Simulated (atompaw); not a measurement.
# Pseudopotential generation for Eu: PAW (atompaw), LDA (PW92)

Aim: build the potential from the settings below, then test how well it stands in for the atom: scattering, ghost states and the plane-wave cutoff that it needs.

Program: atompaw 4.2.0.5. Reference atom: LDA (PW92), scalar-relativistic, spherical and spin-unpolarised. All values are calculated.

## (1) Settings

The settings as typed:

```
element                 : europium (Eu, Z = 63)
type                    : PAW
frozen core             : [Kr] 4d10 4f7
valence charge          : 10
reference configuration : 5s2 5p6 5d0 6s1.75 6p0.25
partial waves           : 5s (bound): rc 2.45 bohr; 6s (bound): rc 2.15 bohr; 5p (bound): rc 2.90 bohr; 6p (bound): rc 3.00 bohr; 5d (bound, empty): rc 2.80 bohr; 5d channel at 0.45 Ry: rc 3.00 bohr
local potential         : troulliermartins scheme with l = 3 at 0.5 Ry, radius 2.40 bohr
core correction         : smooth core density matched at 2.85 bohr
augmentation charge     : gaussian compensation charge, radius 2.45 bohr; PAW radius 3.00 bohr; waves and projectors: custom polynom gramschmidtortho
```

## (2) Generating the potential

Contents of Eu.input:

```
Eu 63
LDA-PW scalarrelativistic loggrid 2001 logderivrange -5 5 251
6 6 5 4 0 0
6 0 1.75
6 1 0.25
5 2 0
4 3 7
0 0 0
c
c
c
c
v
v
c
c
c
v
v
c
c
v
c
2
3.00 2.45 2.40 2.85
n
n
y
0.45
n
custom polynom gramschmidtortho gaussian
3 0.5 troulliermartins
2.45
2.15
2.90
3.00
2.80
3.00
PWSCFOUT
UPFDX 0.0125d0 UPFXMIN -7.d0 UPFZMESH 63.d0
END
```

Launch:

```bash
atompaw < Eu.input > Eu.log
```

What the program wrote to the file Eu (summary file):

```text
 Completed calculations for Eu (AE)

 Exchange-correlation type: LDA, Perdew-Wang correlation

 Radial integration grid is logarithmic 
 r0 =   1.0731559E-04 h =   6.7608823E-03   n =      2001 rmax =   8.0000000E+01

 Scalar relativistic calculation

 AEatom converged in  42 iterations
   nz     =  63.00
   delta  =       4.184730370449E-14

 All Electron Orbital energies:         
  n  l      occupancy      energy
  1  0      2.0000000E+00 -3.5518562E+03
  2  0      2.0000000E+00 -5.8335996E+02
  3  0      2.0000000E+00 -1.2835033E+02
  4  0      2.0000000E+00 -2.5462144E+01
  5  0      2.0000000E+00 -3.3185973E+00
  6  0      1.7500000E+00 -2.9185430E-01
  2  1      6.0000000E+00 -5.1997986E+02
  3  1      6.0000000E+00 -1.0862650E+02
  4  1      6.0000000E+00 -1.8970040E+01
  5  1      6.0000000E+00 -1.7807584E+00
  6  1      2.5000000E-01 -1.0405790E-01
  3  2      1.0000000E+01 -8.2199609E+01
  4  2      1.0000000E+01 -9.9252588E+00
  5  2      0.0000000E+00 -1.4543574E-01
  4  3      7.0000000E+00 -2.3991369E-01

 Total energy
   Total                    :   -21673.31578054028068

 ---
 Completed calculations for Eu (SC)

 Exchange-correlation type: LDA, Perdew-Wang correlation

 Radial integration grid is logarithmic 
 r0 =   1.0731559E-04 h =   6.7608823E-03   n =      2001 rmax =   8.0000000E+01

 Scalar relativistic calculation

 SCatom converged in   5 iterations
   nz     =  63.00
   delta  =       1.117045649519E-15

 Valence Electron Orbital energies:         
  n  l      occupancy      energy
   5  0      2.0000000E+00 -3.3185973E+00
   6  0      1.7500000E+00 -2.9185430E-01
   5  1      6.0000000E+00 -1.7807584E+00
   6  1      2.5000000E-01 -1.0405790E-01
   5  2      0.0000000E+00 -1.4543574E-01

 Total energy
   Total                    :   -21673.31578054268539
   Valence                  :     -517.91915376727070

 PAW parameters: 
       lmax =            2
         rc =    3.0130849334651644     
        irc =         1516
   rc_shape =    2.4599228096074444     
    rc_vloc =    2.4105294941607056     
    rc_core =    2.8544392413425421     
   Vloc: Norm-conserving Troullier-Martins with l= 3;e=   5.0000E-01
   Projector type: polynomial pseudization + Gram-Schmidt ortho.
   Gaussian compensation charge shape with gausstol =   1.0000E-04

 Number of basis functions     6
 No.   n  nodes  l      Energy         Cp coeff         Occ
  1    5    4    0   -0.3318597E+01  0.1000000E+01  0.2000000E+01
  2    6    5    0   -0.2918543E+00 -0.2751616E+00  0.1750000E+01
  3    5    3    1   -0.1780758E+01  0.1000000E+01  0.6000000E+01
  4    6    4    1   -0.1040579E+00  0.8721483E+00  0.2500000E+00
  5    5    2    2   -0.1454357E+00  0.1000000E+01  0.0000000E+00
  6  999    3    2    0.4500000E+00 -0.1756233E-01  0.0000000E+00

 Eigenvalues of overlap operator (in the basis of projectors):
    1        2.19477592E-02
    2        4.36692451E-01
    3        9.30923385E-01
    4        3.75410224E+00
    5        2.26099120E+01
    6        1.37132333E+04

 Orbital leakage outside PAW augmentation regions
   orb  is_core?  %out_of_sphere
   1 0    T           0.00
   2 0    T          -0.00
   3 0    T          -0.00
   4 0    T           0.00
   5 0    F           0.42
   6 0    F          78.90
   2 1    T           0.00
   3 1    T           0.00
   4 1    T           0.00
   5 1    F           2.53
   6 1    F          94.48
   3 2    T           0.00
   4 2    T           0.00
   5 2    F          46.70
   4 3    T           1.41

 Summary of PAW energies
   Total valence energy     :   -517.91916500418256
   Smooth energy            :      8.87047266488230
   One center               :   -526.78963766906486
   Smooth kinetic           :     10.82273515574558
   Vloc energy              :    -14.94363991305537
   Smooth exch-corr         :     -6.60800129536074
   One-center xc            :   -462.55962456734761
```

It took 15 s on 1 thread, shared host.

All-electron and pseudo partial waves u(r) = r·R(r), from the program's wave files:

```
r (bohr)    5s AE   5s PS    6p AE    6p PS
   0.115   0.0579  0.1670  -0.0267  -0.0014
   0.231   0.2614  0.3302  -0.0490  -0.0056
   0.346  -0.3221  0.4817   0.0587  -0.0123
   0.462  -0.5378  0.6196   0.1067  -0.0209
   0.577  -0.3165  0.7376   0.0766  -0.0309
   0.692   0.0763  0.8338   0.0091  -0.0415
   0.808   0.4564  0.9068  -0.0633  -0.0519
   0.923   0.7385  0.9542  -0.1220  -0.0611
   1.038   0.9126  0.9768  -0.1616  -0.0684
   1.154   0.9940  0.9755  -0.1820  -0.0729
   1.269   1.0044  0.9524  -0.1853  -0.0739
   1.385   0.9666  0.9102  -0.1749  -0.0708
   1.500   0.8996  0.8529  -0.1542  -0.0633
   1.615   0.8171  0.7845  -0.1261  -0.0513
   1.731   0.7277  0.7082  -0.0927  -0.0346
   1.846   0.6396  0.6297  -0.0565  -0.0138
   1.962   0.5551  0.5510  -0.0184   0.0110
   2.077   0.4781  0.4768   0.0198   0.0388
   2.192   0.4086  0.4084   0.0577   0.0690
   2.308   0.3467  0.3467   0.0949   0.1009
   2.423   0.2931  0.2931   0.1304   0.1331
   2.538   0.2467  0.2467   0.1641   0.1651
   2.654   0.2066  0.2066   0.1962   0.1965
   2.769   0.1728  0.1728   0.2260   0.2260
   2.885   0.1438  0.1438   0.2540   0.2540
   3.000   0.1197  0.1197   0.2796   0.2796
```

## (3) Scattering by logarithmic derivatives

Taken from the files of the generation run. The phase is arctan(r·u′/u) with u = r·R, unwrapped, with energies in Ry. A pole is an energy at which the radial function vanishes at the test radius. The pseudo phase is shifted by a multiple of π to meet the all-electron one at the reference energy. Levels narrower than the energy grid can be missing from the poles. The last column is the largest difference on the grid between −1 and +1 Ry.

| channel | radius (bohr) | reference (Ry) | poles AE | poles PS | window around the reference with phases within 0.05 rad (Ry) | largest difference near zero (rad) |
| --- | --- | --- | --- | --- | --- | --- |
| s | 3.01 | -0.29 | -3.27, 2.30 | -3.27, 2.39 | below 4.3 | 0.004 |
| p | 3.01 | -0.10 | -1.63, 3.55 | -1.63, 0.18, 4.44 | below 0.1 | 3.121 |
| d | 3.01 | -0.15 | 0.62 | 0.62 | below 2.2 | 0.001 |

Phases (rad) along the scan:

```
E (Ry)    p AE    p PS    s AE    s PS
 -5.00   1.409   1.409   1.402   1.402
 -4.52   1.398   1.399   1.388   1.389
 -4.04   1.385   1.385   1.366   1.367
 -3.56   1.367   1.367   1.291   1.292
 -3.08   1.340   1.340  -1.719  -1.719
 -2.60   1.290   1.290  -1.782  -1.782
 -2.12   1.095   1.095  -1.824  -1.823
 -1.64  -1.565  -1.565  -1.877  -1.877
 -1.16  -1.758  -1.759  -1.964  -1.964
 -0.68  -1.846  -1.847  -2.144  -2.143
 -0.20  -1.957  -1.957  -2.674  -2.674
  0.28  -2.175  -5.296  -3.853  -3.850
  0.76  -2.827  -5.877  -4.375  -4.371
  1.24  -3.951  -6.964  -4.554  -4.550
  1.72  -4.381  -7.452  -4.644  -4.639
  2.20  -4.541  -7.631  -4.702  -4.695
  2.68  -4.624  -7.720  -4.747  -4.737
  3.16  -4.678  -7.774  -4.788  -4.773
  3.64  -4.719  -7.811  -4.832  -4.808
  4.12  -4.755  -7.839  -4.887  -4.846
  4.60  -4.790  -7.861  -4.973  -4.895
```

## (4) Cutoff and ghost test in a Bessel basis

A separate test, outside the generator: the pseudo-atom's Hamiltonian at the reference potential is diagonalised in spherical Bessel functions j_l(qr) that vanish at 20 bohr, with q² up to the cutoff.

All-electron valence levels (Ry): 5s -3.3186, 6s -0.2919, 5p -1.7808, 6p -0.1041, 5d -0.1454. The lowest levels of each channel (Ry) by cutoff; the last column sums, over occupied levels, occupation times the distance from the level at 400 Ry. A positive value at high cutoff is not a bound level.

```
cutoff (Ry)      s #1     s #2     s #3     p #1     p #2      d #1     d #2    f #1  Σ f·Δε (mRy)
          8   -3.3165  -0.2902  -0.0093  -1.7781  -0.1039   -0.1393   0.0383  0.0837          23.1
         10   -3.3181  -0.2916  -0.0095  -1.7796  -0.1039   -0.1446   0.0379  0.0837           8.1
         12   -3.3181  -0.2918  -0.0095  -1.7798  -0.1040   -0.1454   0.0378  0.0837           6.6
         18   -3.3185  -0.2918  -0.0095  -1.7807  -0.1040   -0.1455   0.0378  0.0837           0.4
         21   -3.3186  -0.2918  -0.0095  -1.7807  -0.1040   -3.9053  -0.1454  0.0837           0.3
         25   -3.3187  -1.3439  -0.2918  -1.7807  -0.1040   -8.3826  -0.1454  0.0837           0.3
        400  -15.8472  -3.3186  -0.2918  -1.7808  -0.1040  -24.6749  -0.1454  0.0837           0.0
```

The sum stays within 10 mRy from 10 Ry and within 1 mRy from 18 Ry. The sum leaves out empty levels, which can need more. Ghost test: ghost states, bound below the all-electron valence or empty levels of the same l: d at -335.7 eV, s at -215.6 eV.

## (5) What came out

| quantity | value |
| --- | --- |
| cutoffs for 10 and 1 mRy, occupied levels | 10 Ry and 18 Ry |
| bound ghosts | d at -335.72 eV, s at -215.61 eV |
| largest phase difference near zero energy, channels read | 3.121 rad |
| lowest eigenvalue of the overlap (Bessel basis) | 0.132 (p) |
| share of valence orbitals outside the PAW sphere | 5s 0 %, 6s 79 %, 5p 3 %, 6p 94 %, 5d 47 % |
| UPF file | written |

What this shows: A bound ghost (d, s) makes it unfit for use: electrons can fall into a state that the atom doesn't have. It counts as soft on the atom at that tolerance, with 10 Ry needed at the looser tolerance. Near zero energy the largest phase difference among the channels read is 3.12 rad, in the p channel. A step near π is an extra or missing state, not a misfit of shape. The pseudo curves have a pole with no partner nearby in the atom's: p at 0.18 Ry. At positive energy that is a spurious or a displaced resonance. 
